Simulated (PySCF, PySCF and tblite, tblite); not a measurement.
# C₈H₉O+: a path driven as rotation about a bond, and NMR exchange

Aim: the barrier and rate of rotation about a bond in C₈H₉O+ (`[H]/[O+]=C/c1ccc(C)cc1`), and what it does to NMR lines.

Computed with tblite 0.8.0 (tight binding) and PySCF 2.14.0 (DFT, with response routines of our own); each step states its level. Atoms count from 0 throughout.

### Step 1. The starting structure

18 atoms, charge 1, multiplicity 1; geometry from: force field or distance geometry start.

Bonds of the start (Å): C0–C1 1.49, C0–H10 1.10, C0–H11 1.10, C0–H9 1.10, C1–C2 1.40, C1–C8 1.42, C2–C3 1.38, C2–H12 1.10, C3–C4 1.41, C3–H13 1.08, C4–C5 1.47, C4–C7 1.39, C5–H14 1.10, C5–O6 1.30, C7–C8 1.40, C7–H16 1.09, C8–H17 1.10, O6–H15 0.99.

### Step 2. GFN2-xTB relaxation, start minimum

The job: settings as JSON, then the geometry in Å.

```
{"job": {"xc": "GFN2-xTB", "basis": "xTB", "kind": "relax"}, "charge": 1, "multiplicity": 1}
C     -2.978200     0.060700    -0.045800
C     -1.490300    -0.001100    -0.046100
C     -0.716500     1.094300    -0.442100
C      0.667700     1.056900    -0.419100
C      1.302900    -0.109500     0.054400
C      2.772000    -0.156100     0.079600
O      3.512200     0.843900    -0.302200
C      0.566600    -1.207200     0.477000
C     -0.828900    -1.156700     0.435100
H     -3.346900     0.712300    -0.846800
H     -3.425000    -0.929300    -0.212200
H     -3.351600     0.451200     0.913000
H     -1.229200     2.003500    -0.785200
H      1.236500     1.919400    -0.742800
H      3.214900    -1.089100     0.457200
H      4.473400     0.646800    -0.199300
H      1.031800    -2.118800     0.842100
H     -1.420100    -2.014800     0.771600
```

Command:

```console
OMP_NUM_THREADS=1 python ens_run.py task.json out
```

The driver reads the study from task.json and runs its stages one after another.

What it wrote:

```text
step      E/eV     max force
  0    -688.84283    3.447
  1    -689.00376    0.960
  2    -689.02769    0.357
  3    -689.03950    0.307
  4    -689.04564    0.247
  5    -689.04930    0.198
  6    -689.05189    0.125
  7    -689.05416    0.106
  8    -689.05586    0.105
  9    -689.05691    0.074
 10    -689.05760    0.071
 11    -689.05811    0.058
 12    -689.05840    0.032
 13    -689.05850    0.022
 14    -689.05854    0.016
 15    -689.05857    0.015
 16    -689.05860    0.015
 17    -689.05862    0.009
 18    -689.05863    0.008
 19    -689.05864    0.010
 20    -689.05865    0.010
 21    -689.05866    0.007
 22    -689.05867    0.006
 23    -689.05867    0.006
 24    -689.05868    0.006
 25    -689.05869    0.007
 26    -689.05870    0.006
 27    -689.05870    0.006
 28    -689.05871    0.006
 29    -689.05871    0.003
 30    -689.05871    0.002
```

Gain 0.216 eV; displacement 0.03 Å root mean square.

### Step 3. Relaxed scan, rotation

The job: settings as JSON, then the geometry in Å.

```
{"job": {"xc": "GFN2-xTB", "basis": "xTB", "coordinate": [["t", [3, 4, 5, 6], 0.25], ["t", [3, 4, 5, 14], 0.25], ["t", [7, 4, 5, 6], 0.25], ["t", [7, 4, 5, 14], 0.25]], "kind": "drive"}, "charge": 1, "multiplicity": 1}
C     -2.953558     0.053978    -0.060379
C     -1.479810    -0.001098    -0.030183
C     -0.712886     1.102796    -0.446808
C      0.652924     1.065415    -0.411642
C      1.326145    -0.100603     0.050748
C      2.717063    -0.169461     0.091777
O      3.465793     0.811559    -0.283549
C      0.548041    -1.212105     0.477454
C     -0.817214    -1.152585     0.434201
H     -3.314704     0.727158    -0.834326
H     -3.389740    -0.933911    -0.188867
H     -3.313405     0.441866     0.896741
H     -1.219211     1.988169    -0.800750
H      1.241556     1.910410    -0.734034
H      3.174404    -1.089304     0.455663
H      4.424279     0.664718    -0.216645
H      1.046003    -2.101726     0.831871
H     -1.404439    -1.998960     0.757071
```

What it wrote:

```text
point  coordinate     E/eV
  0    -75.700     -689.01810
  1    -61.400     -688.90016
  2    -46.900     -688.71292
  3    -32.200     -688.47711
  4    -16.900     -688.23090
  5      0.000     -688.07962
  6     16.900     -688.23407
  7     32.200     -688.47832
  8     47.000     -688.71510
  9     61.400     -688.90071
 10     75.700     -689.01673
 11     90.000     -689.05485
```

The highest point is number 5, 21.6 kcal/mol above the first.

### Step 4. Nudged elastic band, leg 1

The job, as its differences from that of step 3:

```diff
@@ -1,2 +1,2 @@
-{"job": {"xc": "GFN2-xTB", "basis": "xTB", "coordinate": [["t", [3, 4, 5, 6], 0.25], ["t", [3, 4, 5, 14], 0.25], ["t", [7, 4, 5, 6], 0.25], ["t", [7, 4, 5, 14], 0.25]], "kind": "drive"}, "charge": 1, "multiplicity": 1}
+{"job": {"xc": "GFN2-xTB", "basis": "xTB", "kind": "neb"}, "charge": 1, "multiplicity": 1}
 C     -2.953558     0.053978    -0.060379
```

What it wrote:

```text
image   E - E0 / eV
  0       0.0000
  1       0.1508
  2       0.5889
  3       0.9808
  4       0.4735
  5       0.1010
  6       0.0002
```

The highest point is number 3, 22.6 kcal/mol above the first.

### Step 5. Saddle search, leg 1

The job: settings as JSON, then the geometry in Å.

```
{"job": {"xc": "GFN2-xTB", "basis": "xTB", "kind": "saddle"}, "charge": 1, "multiplicity": 1}
C     -2.979049     0.054316     0.017422
C     -1.492494     0.003814    -0.013789
C     -0.745782     1.014211    -0.611565
C      0.630463     0.980190    -0.654079
C      1.318279    -0.090737    -0.060743
C      2.753342    -0.117950    -0.143859
O      3.469479     0.439594     0.730872
C      0.580694    -1.107360     0.559583
C     -0.795366    -1.051340     0.569973
H     -3.366602     0.724796    -0.744157
H     -3.403100    -0.936235    -0.127302
H     -3.314646     0.416604     0.989493
H     -1.249391     1.861139    -1.054607
H      1.181315     1.766503    -1.143298
H      3.214040    -0.610238    -1.009745
H      4.443333     0.433446     0.620837
H      1.097596    -1.928751     1.028115
H     -1.342109    -1.852002     1.046848
```

What it wrote:

```text
step      E/eV     max force
  0    -688.07795   0.0411
  1    -688.07969   0.0743
  2    -688.07981   0.0580
  3    -688.07977   0.0466
  4    -688.07992   0.0183
  5    -688.07993   0.0183
  6    -688.07997   0.0073
  7    -688.07998   0.0142
  8    -688.08000   0.0079
  9    -688.08001   0.0088
 10    -688.08002   0.0079
 11    -688.08003   0.0068
 12    -688.08003   0.0033
lowest wavenumbers (cm-1): -496.7 35.6 92.1 107.3 222.8 336.7
```

Point group Cs; 1 imaginary mode, 497i cm⁻¹, carried by H14, O6, C5, C7. Steps downhill from it reached both ends.

### Step 6. Shieldings, start: BP86/pcSseg-1 in chloroform

The job: settings as JSON, then the geometry in Å.

```
{"job": {"kind": "nmr", "xc": "BP86", "basis": "pcSseg-1", "solvent": "chloroform", "pop": false}, "charge": 1, "multiplicity": 1}
C     -2.953558     0.053978    -0.060379
C     -1.479810    -0.001098    -0.030183
C     -0.712886     1.102796    -0.446808
C      0.652924     1.065415    -0.411642
C      1.326145    -0.100603     0.050748
C      2.717063    -0.169461     0.091777
O      3.465793     0.811559    -0.283549
C      0.548041    -1.212105     0.477454
C     -0.817214    -1.152585     0.434201
H     -3.314704     0.727158    -0.834326
H     -3.389740    -0.933911    -0.188867
H     -3.313405     0.441866     0.896741
H     -1.219211     1.988169    -0.800750
H      1.241556     1.910410    -0.734034
H      3.174404    -1.089304     0.455663
H      4.424279     0.664718    -0.216645
H      1.046003    -2.101726     0.831871
H     -1.404439    -1.998960     0.757071
```

What it wrote:

```text
coarse grid: 15360 points
cycle   1  E = -385.0624454608  dE =  1.438e+00  |g| = 6.933e-01  |ddm| = 4.227e+00
cycle   2  E = -384.8061389760  dE =  2.563e-01  |g| = 1.289e+00  |ddm| = 1.601e+00
cycle   3  E = -385.1545635774  dE = -3.484e-01  |g| = 2.280e-01  |ddm| = 1.156e+00
cycle   4  E = -385.1662089853  dE = -1.165e-02  |g| = 8.565e-02  |ddm| = 2.575e-01
cycle   5  E = -385.1678240049  dE = -1.615e-03  |g| = 4.253e-02  |ddm| = 1.077e-01
cycle   6  E = -385.1682824916  dE = -4.585e-04  |g| = 1.099e-02  |ddm| = 4.633e-02
cycle   7  E = -385.1683055815  dE = -2.309e-05  |g| = 5.974e-03  |ddm| = 1.586e-02
cycle   8  E = -385.1683142551  dE = -8.674e-06  |g| = 1.267e-03  |ddm| = 6.293e-03
final grid: 149224 points
cycle   9  E = -385.2544699602  dE = -5.495e-05  |g| = 7.211e-03  |ddm| = 7.160e-02
cycle  10  E = -385.2544389381  dE =  3.102e-05  |g| = 1.400e-02  |ddm| = 1.782e-02
cycle  11  E = -385.2544796914  dE = -4.075e-05  |g| = 3.093e-03  |ddm| = 1.302e-02
cycle  12  E = -385.2544818013  dE = -2.110e-06  |g| = 4.937e-04  |ddm| = 2.911e-03
cycle  13  E = -385.2544818594  dE = -5.810e-08  |g| = 3.006e-04  |ddm| = 7.549e-04
cycle  14  E = -385.2544818863  dE = -2.695e-08  |g| = 7.935e-05  |ddm| = 3.573e-04
cycle  15  E = -385.2544818880  dE = -1.688e-09  |g| = 2.085e-05  |ddm| = 8.563e-05
cycle  16  E = -385.2544818881  dE = -9.948e-11  |g| = 8.034e-06  |ddm| = 2.214e-05
converged SCF energy = -385.2544818881

GIAO shielding tensors (ppm)
atom      isotropic    diamagn.    paramagn.     s11        s22        s33       span
  0 C      152.393     245.023     -92.630    139.550    140.889    176.740     37.190
  1 C        4.164     262.550    -258.386    -88.204    -66.806    167.503    255.708
  2 C       43.503     252.311    -208.808    -55.465     26.101    159.873    215.338
  3 C       42.237     251.081    -208.844    -60.067      8.795    177.982    238.049
  4 C       52.277     262.018    -209.742    -22.580      9.717    169.692    192.272
  5 C      -12.968     247.016    -259.984    -88.050    -49.498     98.645    186.695
  6 O       72.741     388.424    -315.683   -134.289     59.834    292.679    426.968
  7 C       32.069     250.403    -218.334    -71.206      3.326    164.087    235.294
  8 C       43.409     251.940    -208.531    -55.929     26.909    159.246    215.175
  9 H       28.662      27.379       1.283     24.135     28.182     33.669      9.534
 10 H       28.656      27.291       1.365     24.132     28.172     33.664      9.531
 11 H       28.335      26.099       2.236     25.335     25.785     33.885      8.550
 12 H       23.526      32.246      -8.721     20.248     22.433     27.895      7.647
 13 H       22.810      32.089      -9.279     18.935     22.152     27.343      8.408
 14 H       22.687      28.675      -5.988     19.545     22.269     26.246      6.701
 15 H       21.342      23.855      -2.513     17.370     20.344     26.313      8.942
 16 H       23.416      31.850      -8.433     20.942     22.495     26.813      5.871
 17 H       23.546      32.024      -8.478     20.456     22.389     27.792      7.336
```

Run time: 25 s. Hardware: 1 thread of Intel Xeon Platinum 8488C, shared host; peak memory 0.87 GiB.

In short: HOMO -8.16 eV, LUMO -5.26 eV.

### Step 7. Shieldings, saddle of leg 1: BP86/pcSseg-1 in chloroform

The job: settings as JSON, then the geometry in Å.

```
{"job": {"kind": "nmr", "xc": "BP86", "basis": "pcSseg-1", "solvent": "chloroform", "pop": false}, "charge": 1, "multiplicity": 1}
C     -2.979083     0.047041     0.032709
C     -1.493099     0.003824    -0.021467
C     -0.760522     1.023687    -0.622505
C      0.616145     1.005704    -0.665293
C      1.319266    -0.062616    -0.089318
C      2.755389    -0.109236    -0.146022
O      3.459908     0.399800     0.766788
C      0.595161    -1.096145     0.523624
C     -0.780921    -1.047901     0.549230
H     -3.386142     0.625666    -0.791919
H     -3.401046    -0.954308     0.012737
H     -3.296232     0.521506     0.962073
H     -1.277718     1.860607    -1.068679
H      1.158255     1.808420    -1.137481
H      3.228151    -0.600553    -1.006185
H      4.436268     0.350222     0.696767
H      1.121176    -1.922384     0.972876
H     -1.314957    -1.853331     1.032067
```

What it wrote:

```text
coarse grid: 15360 points
cycle   1  E = -385.0031947864  dE =  1.521e+00  |g| = 7.327e-01  |ddm| = 4.212e+00
cycle   2  E = -383.8251952086  dE =  1.178e+00  |g| = 1.898e+00  |ddm| = 2.815e+00
cycle   3  E = -385.0222595404  dE = -1.197e+00  |g| = 6.979e-01  |ddm| = 2.682e+00
cycle   4  E = -385.1251955607  dE = -1.029e-01  |g| = 1.451e-01  |ddm| = 5.801e-01
cycle   5  E = -385.1276272090  dE = -2.432e-03  |g| = 1.086e-01  |ddm| = 1.654e-01
cycle   6  E = -385.1303197247  dE = -2.693e-03  |g| = 2.636e-02  |ddm| = 1.212e-01
cycle   7  E = -385.1304488514  dE = -1.291e-04  |g| = 1.257e-02  |ddm| = 3.021e-02
cycle   8  E = -385.1304848774  dE = -3.603e-05  |g| = 4.017e-03  |ddm| = 1.319e-02
cycle   9  E = -385.1304891086  dE = -4.231e-06  |g| = 1.445e-03  |ddm| = 4.627e-03
final grid: 149224 points
cycle  10  E = -385.2167131153  dE = -5.115e-05  |g| = 6.595e-03  |ddm| = 6.012e-02
cycle  11  E = -385.2166874703  dE =  2.565e-05  |g| = 1.201e-02  |ddm| = 1.807e-02
cycle  12  E = -385.2167230738  dE = -3.560e-05  |g| = 2.448e-03  |ddm| = 1.171e-02
cycle  13  E = -385.2167245117  dE = -1.438e-06  |g| = 2.160e-04  |ddm| = 2.044e-03
cycle  14  E = -385.2167244824  dE =  2.923e-08  |g| = 1.539e-04  |ddm| = 3.660e-04
cycle  15  E = -385.2167244882  dE = -5.800e-09  |g| = 2.888e-05  |ddm| = 1.561e-04
cycle  16  E = -385.2167244884  dE = -1.652e-10  |g| = 1.329e-05  |ddm| = 3.191e-05
converged SCF energy = -385.2167244884

GIAO shielding tensors (ppm)
atom      isotropic    diamagn.    paramagn.     s11        s22        s33       span
  0 C      157.743     244.491     -86.747    139.106    149.405    184.720     45.614
  1 C       29.030     262.631    -233.600    -70.126    -17.797    175.015    245.141
  2 C       50.618     252.772    -202.154    -52.587     35.697    168.744    221.331
  3 C       59.773     249.286    -189.513    -37.861     37.274    179.905    217.766
  4 C       48.497     266.464    -217.966    -39.739     56.136    129.095    168.834
  5 C      -72.544     251.861    -324.405   -227.625    -99.314    109.307    336.933
  6 O      -61.166     389.834    -451.001   -381.849    -79.639    277.989    659.838
  7 C       59.853     249.298    -189.445    -37.839     37.476    179.921    217.760
  8 C       50.559     252.753    -202.194    -52.764     34.914    169.525    222.289
  9 H       29.027      27.638       1.389     24.278     28.466     34.335     10.057
 10 H       28.963      27.467       1.496     24.219     28.358     34.312     10.094
 11 H       28.642      26.724       1.918     25.562     25.850     34.515      8.952
 12 H       23.683      32.249      -8.566     20.177     23.141     27.730      7.553
 13 H       24.221      31.247      -7.026     20.450     24.525     27.688      7.237
 14 H       19.907      26.147      -6.239     14.954     19.921     24.847      9.893
 15 H       17.901      23.139      -5.238     17.465     17.634     18.605      1.141
 16 H       24.219      31.253      -7.034     20.445     24.524     27.688      7.243
 17 H       23.675      32.231      -8.556     20.144     23.103     27.778      7.634
```

Wall time 23 s (1 thread of Intel Xeon Platinum 8488C, shared host); peak memory 0.9 GiB.

Key values: HOMO -7.54 eV, LUMO -5.91 eV.

### Step 8. Kinetics and line shapes

The job: settings as JSON, then the geometry in Å.

```
{"job": {"smiles": "Cc1ccc(C=[OH+])cc1", "charge": 1, "mult": 1, "motion": "rotation", "what": "aryl carbonyl or vinyl", "atoms": [4, 5], "drives": [{"terms": [["t", [3, 4, 5, 6], 0.25], ["t", [3, 4, 5, 14], 0.25], ["t", [7, 4, 5, 6], 0.25], ["t", [7, 4, 5, 14], 0.25]], "by": 180, "n": 12}], "study": "path", "level": {"kind": "nmr", "xc": "BP86", "basis": "pcSseg-1", "solvent": "chloroform"}, "fields": [300, 400, 500], "first": 5, "seed": 677, "kind": "path"}, "charge": 1, "multiplicity": 1}
C     -2.953558     0.053978    -0.060379
C     -1.479810    -0.001098    -0.030183
C     -0.712886     1.102796    -0.446808
C      0.652924     1.065415    -0.411642
C      1.326145    -0.100603     0.050748
C      2.717063    -0.169461     0.091777
O      3.465793     0.811559    -0.283549
C      0.548041    -1.212105     0.477454
C     -0.817214    -1.152585     0.434201
H     -3.314704     0.727158    -0.834326
H     -3.389740    -0.933911    -0.188867
H     -3.313405     0.441866     0.896741
H     -1.219211     1.988169    -0.800750
H      1.241556     1.910410    -0.734034
H      3.174404    -1.089304     0.455663
H      4.424279     0.664718    -0.216645
H      1.046003    -2.101726     0.831871
H     -1.404439    -1.998960     0.757071
```

What it wrote:

```text
stationary points (kcal/mol above the start)
  n  kind          group   xTB      DFT    lowest mode
  0  minimum      C1       0.00     0.00      34.1
  1  saddle       Cs      22.57    23.77    -496.7
  2  minimum      C1       0.01     0.00     -11.9

GFN2-xTB energies: T/K, barrier G, reaction G (kcal/mol), k forward, k back (1/s)
 150.00    21.45    -0.15   1.74e-19   1.05e-19
 200.00    21.46    -0.20   1.46e-11   8.81e-12
 250.00    21.50    -0.25   8.44e-07   5.08e-07
 298.15    21.54    -0.30    0.00101    0.00061
 350.00    21.60    -0.35      0.238      0.143
 400.00    21.67    -0.40       12.1       7.27
 500.00    21.84    -0.50   2.96e+03   1.78e+03

BP86/pcSseg-1 + D3(BJ), IEF-PCM chloroform energies: T/K, barrier G, reaction G (kcal/mol), k forward, k back (1/s)
 150.00    22.65    -0.16   3.13e-21   1.86e-21
 200.00    22.66    -0.21   7.17e-13   4.27e-13
 250.00    22.69    -0.26   7.57e-08   4.52e-08
 298.15    22.74    -0.31   0.000134   8.01e-05
 350.00    22.80    -0.36     0.0425     0.0254
 400.00    22.87    -0.41       2.67        1.6
 500.00    23.04    -0.51        887        531
```

Barriers by level (kcal/mol; entropies in cal/(mol K)). Zero-point and thermal terms come from xTB in every row. ΔG‡ leaves symmetry out; the rate counts one path; effective ΔG‡, where given, is the barrier that would give that rate by Eyring's equation alone:

| level | ΔE‡ | with zero-point | ΔH‡ | ΔS‡ | ΔG‡ (298 K) | ΔE of reaction | k at 298 K (1/s) | effective ΔG‡ |
| --- | --- | --- | --- | --- | --- | --- | --- | --- |
| GFN2-xTB | 22.57 | 21.48 | 21.29 | -0.8 | 21.54 | 0.01 | 0.001 | 21.54 |
| BP86/pcSseg-1 + D3(BJ), IEF-PCM chloroform | 23.77 | 22.67 | 22.49 | -0.8 | 22.74 | 0.00 | 0.00013 | 22.74 |

Sites that the driver pairs across this motion, and where their lines would merge (no couplings; faster rotations, inversion at nitrogen or exchange between molecules can average them sooner):

| nucleus | sites: shielding (ppm) | proton frequency (MHz) | spread (Hz) | coalescence (K) | lines at 298 K |
| --- | --- | --- | --- | --- | --- |
| 13C | C3: 42.2; C7: 32.1 | 300 | 767 | 514 | 2 |
| 13C | C3: 42.2; C7: 32.1 | 400 | 1023 | 521 | 2 |
| 13C | C3: 42.2; C7: 32.1 | 500 | 1279 | 526 | 2 |
| 1H | H13: 22.81; H16: 23.42 | 300 | 182 | 484 | 2 |
| 1H | H13: 22.81; H16: 23.42 | 400 | 243 | 490 | 2 |
| 1H | H13: 22.81; H16: 23.42 | 500 | 303 | 494 | 2 |

### Step 9. What came out

| quantity | value |
| --- | --- |
| barrier (BP86/pcSseg-1 + D3(BJ), IEF-PCM chloroform) | ΔE‡ 23.8, ΔG‡(298 K) 22.7 kcal/mol |
| barrier (GFN2-xTB) | ΔE‡ 22.6 kcal/mol |
| rate at 298 K | 0.00013 s⁻¹ |
| end of the path | the start, renumbered or mirrored |
| coalescence of 13C C3 | 526 K at 500 MHz |

DFT puts the top 23.8 kcal/mol above the start (xTB: 22.6); the rate from the DFT barrier is 0.00013 s⁻¹ at 298 K. An error of 1.4 kcal/mol changes that rate tenfold. The 13C lines of C3 and its partners, 1279 Hz apart at 500 MHz, merge at 526 K, so by this path alone the exchange at 298 K is slow for them; other paths were not followed.
